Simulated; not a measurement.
# 10 CS2 in a periodic box: molecular dynamics

The plan is to see how the packed molecules move, order and perhaps react. The start is relaxed first. Runs: 300 steps of 1 fs under a Langevin thermostat at 700 K; 400 steps of 1 fs under a Nosé-Hoover thermostat at 700 K. The molecules were packed at random to 1.264 g/cm³.

Program: an electronic-structure code. Level of theory: DFT PBE+D3(BJ), plane waves, PAW, scalar-relativistic, no spin polarisation. These are calculated values, not measurements.

## Step 1: The starting structure

The cell holds 30 atoms (C10S20): a = 10.000 Å, b = 10.000 Å, c = 10.000 Å, α = 90.00°, β = 90.00°, γ = 90.00°.

Coordinates:

```xyz
30
Lattice="10.0000 0.0000 0.0000 0.0000 10.0000 0.0000 0.0000 0.0000 10.0000" Properties=species:S:1:pos:R:3 pbc="T T T"
S     2.1965    6.2990    9.3164
C     1.8442    6.4960    7.8083
S     1.4920    6.6931    6.3003
S     7.6052    8.4265    6.7227
C     8.9092    9.1625    6.2813
S    10.2132    9.8986    5.8400
S     9.1095    4.5592    9.8578
C     9.2567    4.3281    8.3209
S     9.4039    4.0971    6.7840
S     5.7655   -0.0777   -0.8774
C     6.1536    0.5834    0.4826
S     6.5416    1.2445    1.8425
S     7.5164    1.5297    5.2399
C     8.3137    2.1067    4.0281
S     9.1110    2.6837    2.8163
S     2.4787    7.9253    2.1153
C     1.1625    8.0764    1.2895
S    -0.1537    8.2276    0.4638
S     4.6486    6.3182    5.5937
C     5.1350    6.5591    4.1299
S     5.6214    6.8000    2.6662
S     4.2253    2.3758    7.8329
C     3.4123    3.0244    6.6687
S     2.5994    3.6730    5.5044
S     3.3115   -0.1881    5.3614
C     2.7940    0.5991    4.1166
S     2.2765    1.3862    2.8717
S     1.3109    5.0457    2.8380
C     0.2893    6.0460    3.4649
S    -0.7322    7.0462    4.0918
```

## Step 2: Relaxing the start

Input file input.yaml:

```yaml
crystal:
  lattice:
    - [10.0, 0.0, 0.0]
    - [0.0, 10.0, 0.0]
    - [0.0, 0.0, 10.0]
  atoms:
    - { symbol: S, position: [0.2196486, 0.6298974, 0.9316354] }
    - { symbol: C, position: [0.1844241, 0.6496034, 0.7808316] }
    - { symbol: S, position: [0.1491997, 0.6693094, 0.6300279] }
    - { symbol: S, position: [0.7605162, 0.8426456, 0.672267] }
    - { symbol: C, position: [0.8909197, 0.9162533, 0.628134] }
    - { symbol: S, position: [1.0213231, 0.9898611, 0.5840011] }
    - { symbol: S, position: [0.9109476, 0.4559159, 0.985778] }
    - { symbol: C, position: [0.9256679, 0.4328133, 0.8320885] }
    - { symbol: S, position: [0.9403881, 0.4097107, 0.6783991] }
    - { symbol: S, position: [0.5765489, -0.0077656, -0.0877394] }
    - { symbol: C, position: [0.6153559, 0.0583408, 0.0482563] }
    - { symbol: S, position: [0.6541628, 0.1244473, 0.184252] }
    - { symbol: S, position: [0.7516404, 0.1529683, 0.5239914] }
    - { symbol: C, position: [0.831369, 0.2106706, 0.4028111] }
    - { symbol: S, position: [0.9110976, 0.268373, 0.2816309] }
    - { symbol: S, position: [0.2478725, 0.7925279, 0.211527] }
    - { symbol: C, position: [0.1162509, 0.8076432, 0.1289548] }
    - { symbol: S, position: [-0.0153706, 0.8227586, 0.0463826] }
    - { symbol: S, position: [0.4648617, 0.6318176, 0.5593656] }
    - { symbol: C, position: [0.5135016, 0.65591, 0.4129942] }
    - { symbol: S, position: [0.5621414, 0.6800023, 0.2666228] }
    - { symbol: S, position: [0.4225266, 0.2375767, 0.7832928] }
    - { symbol: C, position: [0.341233, 0.3024394, 0.6668666] }
    - { symbol: S, position: [0.2599395, 0.367302, 0.5504404] }
    - { symbol: S, position: [0.3311512, -0.0188102, 0.5361413] }
    - { symbol: C, position: [0.2793991, 0.0599061, 0.4116571] }
    - { symbol: S, position: [0.2276469, 0.1386224, 0.2871729] }
    - { symbol: S, position: [0.1310861, 0.50457, 0.2837997] }
    - { symbol: C, position: [0.0289313, 0.6045955, 0.3464906] }
    - { symbol: S, position: [-0.0732236, 0.704621, 0.4091816] }
basis:
  ecutwfc: 420.0
kpoints:
  mp_grid: { grid: [1, 1, 1] }
hamiltonian:
  xc: pbe
  dispersion: d3bj
scf:
  occupations: { method: fermi_dirac, width: 0.05 }
  lower_state_search: "off"
relax:
  f_tol: 0.3
  max_steps: 15
  adjacent_minimum: "off"
```

Run with:

```bash
$ dft run input.yaml --threads 2 --pin off --max-ram 5120MiB --backend cpu --events-out ev --progress --plain --runs-dir out
```

Log (excerpt; [...] marks lines left out):

```text
Warning: RAYON_NUM_THREADS=2 ignored (pool sized by the plan → 2); use --threads N
[...]
Pseudopotentials: kind: paw
Pseudopotential: S, paw, valence charge 6, recommended cutoff 420 eV (normal), S.paw
Pseudopotential: C, paw, valence charge 4, recommended cutoff 420 eV (normal), C.paw
Functional definition: PBE
[...]
Crystal: 30 atoms, lattice volume = 1000.000 Å³
Basis set: ecut = 420 eV, 19549 PW (Γ), exchange–correlation on 144×144×144 points (8 copies of the dense FFT grid, shifted against one another)
Bands: 110, of which v1, the nominal top of the filled ones, is band 80 counted from 1 (79 counted from 0)
Symmetry: 1 space group operations
Space group: P1 (ITA 1), of the structure as read, at distance tolerance 1.0e-4 Å
k-points: 1
[...]
SCF iter   1: F=—  HF=-20543.297106 eV  |F-HF|=—  |Δ(HF+E_count)|=         —  Δρ=2.47e-3  dr2=1.28e-1  ethr=1.77e-3  ⟨swp⟩=7.0  Hψ=520  notcnv=0  defer=2
[...]
relax step   1: F+E_penalty+E_count = -20543.21337690 eV  Δ(F+E_penalty+E_count) = +0.000e0 eV  max|allowed force component| = 6.793e-1 eV/Å  Δτ_max = 0.0000 Å  (6 SCF iters, dr2 threshold 1.00e-4 eV, accepted)
[...]
relax step   2: F+E_penalty+E_count = -20543.78755276 eV  Δ(F+E_penalty+E_count) = -5.742e-1 eV  max|allowed force component| = 4.880e-1 eV/Å  Δτ_max = 0.1950 Å  (11 SCF iters, accepted)
[...]
SCF iter   7: F=—  HF=-20544.143525 eV  |F-HF|=—  |Δ(HF+E_count)|=   6.02e-4  Δρ=2.37e-5  dr2=1.30e-5  ethr=3.03e-8  ⟨swp⟩=2.0  Hψ=165  notcnv=0  defer=19
[...]
```

## Step 3: The output, continued: start relaxed

Output, continued:

```text
relax step   3: F+E_penalty+E_count = -20544.14352539 eV  Δ(F+E_penalty+E_count) = -3.560e-1 eV  max|allowed force component| = 6.722e-1 eV/Å  Δτ_max = 0.2000 Å  (11 SCF iters, accepted)
preconditioner: auto → Resta (q_TF=auto, 2.010 Å⁻¹)  ε∞=3.2  [insulator: Δε(μ)=2.777 eV  Ē_g=10.104 eV  σ=0.050 eV  W_gap=1.00  n_scr=146 (ndim 8)  ℏωp=14.9 eV  f_vac=0.228  D(μ)=0.00/eV (n_scr^D=0)  ε∞_Penn≈3.2]
relax step   4: F+E_penalty+E_count = -20544.44220277 eV  Δ(F+E_penalty+E_count) = -2.987e-1 eV  max|allowed force component| = 9.437e-1 eV/Å  Δτ_max = 0.1947 Å  (6 SCF iters, dr2 threshold 1.00e-4 eV, accepted)
preconditioner: auto → Resta (q_TF=auto, 2.010 Å⁻¹)  ε∞=3.2  [insulator: Δε(μ)=2.855 eV  Ē_g=10.086 eV  σ=0.050 eV  W_gap=1.00  n_scr=146 (ndim 8)  ℏωp=14.9 eV  f_vac=0.218  D(μ)=0.00/eV (n_scr^D=0)  ε∞_Penn≈3.2]
relax step   5: F+E_penalty+E_count = -20544.65358231 eV  Δ(F+E_penalty+E_count) = -2.114e-1 eV  max|allowed force component| = 8.726e-1 eV/Å  Δτ_max = 0.1926 Å  (6 SCF iters, dr2 threshold 1.00e-4 eV, accepted)
preconditioner: auto → Resta (q_TF=auto, 2.010 Å⁻¹)  ε∞=3.2  [insulator: Δε(μ)=2.916 eV  Ē_g=10.108 eV  σ=0.050 eV  W_gap=1.00  n_scr=146 (ndim 8)  ℏωp=14.9 eV  f_vac=0.210  D(μ)=0.00/eV (n_scr^D=0)  ε∞_Penn≈3.2]
relax step   6: F+E_penalty+E_count = -20544.81392120 eV  Δ(F+E_penalty+E_count) = -1.603e-1 eV  max|allowed force component| = 4.265e-1 eV/Å  Δτ_max = 0.2000 Å  (6 SCF iters, dr2 threshold 1.00e-4 eV, accepted)
preconditioner: auto → Resta (q_TF=auto, 2.010 Å⁻¹)  ε∞=3.2  [insulator: Δε(μ)=2.944 eV  Ē_g=10.118 eV  σ=0.050 eV  W_gap=1.00  n_scr=146 (ndim 8)  ℏωp=14.9 eV  f_vac=0.202  D(μ)=0.00/eV (n_scr^D=0)  ε∞_Penn≈3.2]
relax step   7: F+E_penalty+E_count = -20544.93115527 eV  Δ(F+E_penalty+E_count) = -1.172e-1 eV  max|allowed force component| = 1.912e-1 eV/Å  Δτ_max = 0.2000 Å  (11 SCF iters, accepted)
preconditioner: auto → Resta (q_TF=auto, 2.010 Å⁻¹)  ε∞=3.2  [insulator: Δε(μ)=2.968 eV  Ē_g=10.123 eV  σ=0.050 eV  W_gap=1.00  n_scr=146 (ndim 8)  ℏωp=14.9 eV  f_vac=0.196  D(μ)=0.00/eV (n_scr^D=0)  ε∞_Penn≈3.2]
relax step   8: F+E_penalty+E_count = -20545.01014718 eV  Δ(F+E_penalty+E_count) = -7.899e-2 eV  max|allowed force component| = 8.972e-2 eV/Å  Δτ_max = 0.1968 Å  (10 SCF iters, accepted)
preconditioner: auto → Resta (q_TF=auto, 2.010 Å⁻¹)  ε∞=3.2  [insulator: Δε(μ)=2.984 eV  Ē_g=10.121 eV  σ=0.050 eV  W_gap=1.00  n_scr=146 (ndim 8)  ℏωp=14.9 eV  f_vac=0.191  D(μ)=0.00/eV (n_scr^D=0)  ε∞_Penn≈3.2]
relax step   9: F+E_penalty+E_count = -20545.06508492 eV  Δ(F+E_penalty+E_count) = -5.494e-2 eV  max|allowed force component| = 1.257e-1 eV/Å  Δτ_max = 0.1905 Å  (11 SCF iters, accepted)
preconditioner: auto → Resta (q_TF=auto, 2.010 Å⁻¹)  ε∞=3.2  [insulator: Δε(μ)=3.001 eV  Ē_g=10.121 eV  σ=0.050 eV  W_gap=1.00  n_scr=146 (ndim 8)  ℏωp=14.9 eV  f_vac=0.188  D(μ)=0.00/eV (n_scr^D=0)  ε∞_Penn≈3.2]
relax step  10: F+E_penalty+E_count = -20545.09236812 eV  Δ(F+E_penalty+E_count) = -2.728e-2 eV  max|allowed force component| = 1.798e-1 eV/Å  Δτ_max = 0.1948 Å  (10 SCF iters, accepted)
Free energy (F): -20545.092368 eV
Harris-Foulkes:  -20545.092368 eV  (|F-HF|=4.62e-8)
Internal energy: -20545.092368 eV  (E = F + TS)
E sigma→0 (E₀):  -20545.092368 eV
Fermi energy:    0.593529 eV
--- Per-component energies (eV) ---
  E_band       = -1068.565446
  E_kinetic    = 2965.794680
  E_local      = -7560.402994  (includes V_loc(G=0)·N_el)
  E_nonlocal   = 857.064373
  E_hartree    = 2559.855472
  E_xc         = -2382.952714
  E_vxc        = -2287.321893  (∫ρ·V_xc dr)
  E_paw        = -12996.989241  (= ΣΔE_a)
  E_vpaw       = -163.410283  (= ΣTr[D̂ρ^β])
  E_aug_tail   = 0.000100  (compensation charges beyond the density's cutoff)
  E_ewald      = -3983.814870
  E_disp       = -3.647174  (pairwise vdW)
  E_smearing   = -0.000000  (= −TS)
  E_closure    = -0.000000  (closes the sum)
  Σ components = -20545.092368   (vs F -20545.092368, Δ=0.00e0)
--- Forces (eV/Å), atoms counted from 1 ---
  atom   1  S      0.01446360    -0.01619782     0.10986943
  atom   2  C     -0.01090128    -0.01046502    -0.00147409
  atom   3  S     -0.03325849     0.04257803    -0.05986237
  atom   4  S     -0.01549370     0.01799501    -0.01209524
  atom   5  C      0.02604556     0.01185637    -0.02376449
[...]
  atom   6  S     -0.01604407    -0.02530040     0.01062528
  atom   7  S     -0.00105375    -0.03208048    -0.10198041
  atom   8  C      0.01353154     0.00812802    -0.00399291
  atom   9  S     -0.01540078     0.02210777     0.10279875
  atom  10  S      0.03711089     0.03668002     0.06098898
  atom  11  C     -0.00216383    -0.00061388    -0.03839585
  atom  12  S     -0.03133645    -0.04899405    -0.02362694
  atom  13  S      0.06208219    -0.01176187    -0.04404545
  atom  14  C      0.01306588     0.02665532    -0.02981027
  atom  15  S     -0.05402870    -0.03359797     0.03274091
  atom  16  S     -0.14804746    -0.00732346    -0.07790454
  atom  17  C     -0.05692978    -0.02919589    -0.04054342
  atom  18  S      0.17978365     0.00832776     0.08497591
  atom  19  S      0.01148083     0.04337909    -0.12492451
  atom  20  C      0.00087918     0.00284917     0.01521003
  atom  21  S     -0.01564055    -0.04923381     0.13929029
  atom  22  S     -0.08663434     0.05081308    -0.08699587
  atom  23  C      0.02374927    -0.04453379     0.00694351
  atom  24  S      0.07987709    -0.02442573     0.06311628
  atom  25  S     -0.02282530     0.08707359    -0.05709209
  atom  26  C     -0.00811365    -0.01453303    -0.00325567
  atom  27  S      0.05055084    -0.04891700     0.10403371
  atom  28  S     -0.14847897     0.11323375     0.05051383
  atom  29  C      0.01672931    -0.01593518    -0.00654224
  atom  30  S      0.13711219    -0.05855563    -0.04472275
  max |Σ_I F_I| component: 1.11e-4 eV/Å
--- Relaxed structure (10 steps of the walk, 10 accepted, 0 SCFs on fresh bases) ---
  F+E_penalty+E_count = -20545.09236812 eV   max|allowed force component| = 1.798e-1 eV/Å
  atoms:
    - { symbol: S, position: [0.27326033718533665, 0.5666624090284434, 0.9324580593545525] }
    - { symbol: C, position: [0.2183602079927192, 0.6389642732811689, 0.805693554033508] }
    - { symbol: S, position: [0.1636293702676902, 0.7103138152290318, 0.6783532591408544] }
    - { symbol: S, position: [0.7713270853287074, 0.8532579903304612, 0.6503958527418958] }
    - { symbol: C, position: [0.8901955634396339, 0.9516204058831139, 0.6257413476077982] }
    - { symbol: S, position: [1.0099701309787723, 1.0485319901210306, 0.6010593732691122] }
    - { symbol: S, position: [0.8611314336200175, 0.5023454250459277, 1.0099451386768743] }
    - { symbol: C, position: [0.8691110337573549, 0.4535260309154266, 0.8616241704060785] }
    - { symbol: S, position: [0.8768043573590865, 0.4047313006563089, 0.7132344571297446] }
    - { symbol: S, position: [0.5137192820381861, -0.14791278062723245, -0.08528375217147977] }
    - { symbol: C, position: [0.56888357374251, -0.04548013433564633, 0.019141032609300813] }
    - { symbol: S, position: [0.6232680637870549, 0.056992530249534504, 0.12360343338534335] }
    - { symbol: S, position: [0.6616736429736483, 0.22906740040593065, 0.48179317034129066] }
    - { symbol: C, position: [0.7836905060584884, 0.24655596989359285, 0.38595435275452294] }
    - { symbol: S, position: [0.9059598995937655, 0.26413981675824866, 0.2901152299300466] }
    - { symbol: S, position: [0.2078505751948262, 0.8785474553033169, 0.1510279251030029] }
    - { symbol: C, position: [0.07377610934174782, 0.8740858808641561, 0.07092011857761864] }
    - { symbol: S, position: [-0.05988833336466873, 0.8683826747772646, -0.010341752560624187] }
    - { symbol: S, position: [0.526897106801717, 0.5808948504803186, 0.5595068266938555] }
    - { symbol: C, position: [0.5428207827314026, 0.6254469019636153, 0.4105017966937508] }
    - { symbol: S, position: [0.5585412706493277, 0.6699321150219736, 0.26131521694033805] }
    - { symbol: S, position: [0.48123854887332684, 0.2517687346511983, 0.8225329614311232] }
    - { symbol: C, position: [0.36166059584439136, 0.2906303929189458, 0.729278710468226] }
    - { symbol: S, position: [0.24311044135974488, 0.33080202253230423, 0.6359614429785636] }
    - { symbol: S, position: [0.3942672094430297, -0.03760749924710827, 0.5171908696654802] }
    - { symbol: C, position: [0.3509076677236274, 0.06971264974496483, 0.41222358743551724] }
    - { symbol: S, position: [0.30669882232174406, 0.17594360358864447, 0.3064369544034054] }
    - { symbol: S, position: [0.20046799311068592, 0.521545030699804, 0.3003390266256003] }
    - { symbol: C, position: [0.067087089298388, 0.5939642530212825, 0.3387225206095538] }
    - { symbol: S, position: [-0.06526316745226167, 0.6671614908439792, 0.3778100157251464] }
```

Run time: 38 s. Hardware: 2 threads of Arm Neoverse V2, shared host; peak memory 0.74 GiB.

Step by step:

```tsv
step	energy from step 1 (eV/cell)	largest force component (eV/Å)
1	0.0000	0.6793
2	-0.5742	0.4880
3	-0.9301	0.6722
4	-1.2288	0.9437
5	-1.4402	0.8726
6	-1.6005	0.4265
7	-1.7178	0.1912
8	-1.7968	0.0897
9	-1.8517	0.1257
10	-1.8790	0.1798
```

Step 1 is the start.

Largest move: S10, 1.54 Å.

## Step 4: Run 1

300 steps of 1 fs under a Langevin thermostat at 700 K, from the relaxed start.

Input file input.yaml:

```yaml
crystal:
  lattice:
    - [10.0, 0.0, 0.0]
    - [0.0, 10.0, 0.0]
    - [0.0, 0.0, 10.0]
  atoms:
    - { symbol: S, position: [0.27326034, 0.56666241, 0.93245806] }
    - { symbol: C, position: [0.21836021, 0.63896427, 0.80569355] }
    - { symbol: S, position: [0.16362937, 0.71031382, 0.67835326] }
    - { symbol: S, position: [0.77132709, 0.85325799, 0.65039585] }
    - { symbol: C, position: [0.89019556, 0.95162041, 0.62574135] }
    - { symbol: S, position: [1.00997013, 1.04853199, 0.60105937] }
    - { symbol: S, position: [0.86113143, 0.50234543, 1.00994514] }
    - { symbol: C, position: [0.86911103, 0.45352603, 0.86162417] }
    - { symbol: S, position: [0.87680436, 0.4047313, 0.71323446] }
    - { symbol: S, position: [0.51371928, -0.14791278, -0.08528375] }
    - { symbol: C, position: [0.56888357, -0.04548013, 0.01914103] }
    - { symbol: S, position: [0.62326806, 0.05699253, 0.12360343] }
    - { symbol: S, position: [0.66167364, 0.2290674, 0.48179317] }
    - { symbol: C, position: [0.78369051, 0.24655597, 0.38595435] }
    - { symbol: S, position: [0.9059599, 0.26413982, 0.29011523] }
    - { symbol: S, position: [0.20785058, 0.87854746, 0.15102793] }
    - { symbol: C, position: [0.07377611, 0.87408588, 0.07092012] }
    - { symbol: S, position: [-0.05988833, 0.86838267, -0.01034175] }
    - { symbol: S, position: [0.52689711, 0.58089485, 0.55950683] }
    - { symbol: C, position: [0.54282078, 0.6254469, 0.4105018] }
    - { symbol: S, position: [0.55854127, 0.66993212, 0.26131522] }
    - { symbol: S, position: [0.48123855, 0.25176873, 0.82253296] }
    - { symbol: C, position: [0.3616606, 0.29063039, 0.72927871] }
    - { symbol: S, position: [0.24311044, 0.33080202, 0.63596144] }
    - { symbol: S, position: [0.39426721, -0.0376075, 0.51719087] }
    - { symbol: C, position: [0.35090767, 0.06971265, 0.41222359] }
    - { symbol: S, position: [0.30669882, 0.1759436, 0.30643695] }
    - { symbol: S, position: [0.20046799, 0.52154503, 0.30033903] }
    - { symbol: C, position: [0.06708709, 0.59396425, 0.33872252] }
    - { symbol: S, position: [-0.06526317, 0.66716149, 0.37781002] }
basis:
  ecutwfc: 420.0
kpoints:
  mp_grid: { grid: [1, 1, 1] }
hamiltonian:
  xc: pbe
  dispersion: d3bj
scf:
  occupations: { method: fermi_dirac, width: 0.05 }
  lower_state_search: "off"
md:
  timestep: 1
  n_steps: 300
  ensemble: nvt_langevin
  temperature: 700.0
  initial_velocities: maxwell_boltzmann
  seed: 312247
  friction: 0.02
```

Run with:

```bash
$ dft run input.yaml --threads 2 --pin off --max-ram 5120MiB --backend cpu --events-out ev --progress --plain --runs-dir out
```

Log (excerpt; [...] marks lines left out):

```text
Warning: md: disabling space-group detection — thermal motion breaks the input geometry's symmetry, so no spatial operation reduces the k-mesh or symmetrises the density; time reversal is kept, so that k and −k are solved as one point where they differ and the mesh holds both, and exact [...]
Warning: RAYON_NUM_THREADS=2 ignored (pool sized by the plan → 2); use --threads N
[...]
Pseudopotentials: kind: paw
Pseudopotential: S, paw, valence charge 6, recommended cutoff 420 eV (normal), S.paw
Pseudopotential: C, paw, valence charge 4, recommended cutoff 420 eV (normal), C.paw
Functional definition: PBE
[...]
md step     4: t =     4.00 fs  T =   610.1 K  F+E_penalty+E_count = -20544.82950603 eV  E_kin = 2.365845 eV  (8 SCF iters)
[...]
md step     6: t =     6.00 fs  T =   587.1 K  F+E_penalty+E_count = -20544.68333570 eV  E_kin = 2.276611 eV  (7 SCF iters)
[...]
md step     8: t =     8.00 fs  T =   575.6 K  F+E_penalty+E_count = -20544.54965828 eV  E_kin = 2.232251 eV  (7 SCF iters)
md step     9: t =     9.00 fs  T =   573.9 K  F+E_penalty+E_count = -20544.47344681 eV  E_kin = 2.225564 eV  (7 SCF iters)
md step    10: t =    10.00 fs  T =   539.3 K  F+E_penalty+E_count = -20544.39335497 eV  E_kin = 2.091376 eV  (8 SCF iters)
```

## Step 5: The output, continued: dynamics from the start

The log, continued (excerpt; [...] marks lines left out):

```text
md step    11: t =    11.00 fs  T =   491.9 K  F+E_penalty+E_count = -20544.30029916 eV  E_kin = 1.907375 eV  (6 SCF iters)
[...]
md step    25: t =    25.00 fs  T =   587.2 K  F+E_penalty+E_count = -20543.66662687 eV  E_kin = 2.277186 eV  (8 SCF iters)
[...]
md step    39: t =    39.00 fs  T =   750.8 K  F+E_penalty+E_count = -20543.93752191 eV  E_kin = 2.911432 eV  (7 SCF iters)
[...]
  atom   3  S      0.15373369    -0.53848334     0.75265808
  atom   4  S     -1.19736169    -1.11997453    -0.37887383
  atom   5  C      1.55297208     1.04104947     1.20656035
  atom   6  S     -0.15983023     0.19584634    -0.82039831
  atom   7  S     -0.54996911     0.09446239    -1.52171366
  atom   8  C      0.50742452    -0.08960564     4.14467810
[...]
--- Band table (eV) ---
[...]
--- MD trajectory: 300 steps, t = 0.0 → 300.0 fs ---
  final state: T = 667.0 K   F+E_penalty+E_count = -20542.59557014 eV   E_kin = 2.586419 eV
```

It took 17 min on 2 threads of Arm Neoverse V2, shared host; peak memory 0.83 GiB.

## Step 6: The trajectory

The trajectory, every 22 steps (energies from step 0); msd is the mean square displacement from the start, the centre of mass held:

```tsv
time (fs)	T (K)	potential energy change (meV/atom)	msd S (Å²)	msd C (Å²)
0.0	677	0.0	0.000	0.000
22.0	673	41.6	0.019	0.023
44.0	874	35.4	0.064	0.049
66.0	651	47.7	0.126	0.126
88.0	863	51.5	0.170	0.118
110.0	838	67.7	0.205	0.131
132.0	774	56.3	0.250	0.163
154.0	796	45.7	0.300	0.209
176.0	699	44.7	0.350	0.241
198.0	638	39.5	0.400	0.266
220.0	692	62.1	0.463	0.292
242.0	570	57.6	0.497	0.342
264.0	637	65.8	0.509	0.433
286.0	636	71.2	0.515	0.418
300.0	667	83.2	0.519	0.410
```

time (fs), T (K) and a bar:
```
      0.0        677 #################
     13.0        496 
     26.0        610 ###########
     39.0        751 ########################
     52.0        773 ##########################
     65.0        647 ##############
     78.0        617 ###########
     91.0        816 ##############################
    104.0        648 ##############
    117.0        588 #########
    130.0        740 #######################
    143.0        662 ################
    157.0        751 ########################
    170.0        674 #################
    183.0        635 #############
    196.0        583 ########
    209.0        727 ######################
    222.0        632 #############
    235.0        535 ####
    248.0        574 #######
    261.0        660 ###############
    274.0        605 ##########
    287.0        604 ##########
    300.0        667 ################
```

Pair distribution over the second half of the run:

```tsv
r (Å)	g S–S	g S–C	g C–C
0.68	0.00	0.00	0.00
0.84	0.00	0.00	0.00
1.00	0.00	0.00	0.00
1.16	0.00	0.00	0.00
1.32	0.00	0.00	0.00
1.48	0.00	9.80	0.00
1.64	0.00	10.54	0.00
1.80	0.00	0.00	0.00
1.96	0.00	0.00	0.00
2.12	0.00	0.00	0.00
2.28	0.00	0.00	0.00
2.44	0.00	0.00	0.00
2.60	0.00	0.00	0.00
2.76	0.00	0.00	0.00
2.92	0.16	0.03	0.00
3.08	2.17	0.29	0.00
3.24	1.39	0.59	0.00
3.40	1.16	0.73	0.33
3.56	1.52	0.88	1.13
3.72	1.76	1.13	1.21
3.88	1.52	1.27	1.02
4.04	1.42	1.42	1.17
4.20	1.33	1.08	0.73
4.36	1.66	1.19	0.88
4.52	1.29	1.29	0.97
4.68	1.06	1.22	1.63
4.84	0.65	1.20	1.99
```

First peaks of g(r) (not always the tallest), and, where a minimum follows, the mean number of second-named atoms round a first-named one up to the next minimum:

```tsv
pair	peak (Å)	height	minimum (Å)	neighbours
S–S	3.16	2.3	-	-
S–C	1.56	18.0	1.80	1.0
C–C	3.56	1.1	4.28	1.5
```

(Continued in part 2 of 2.)
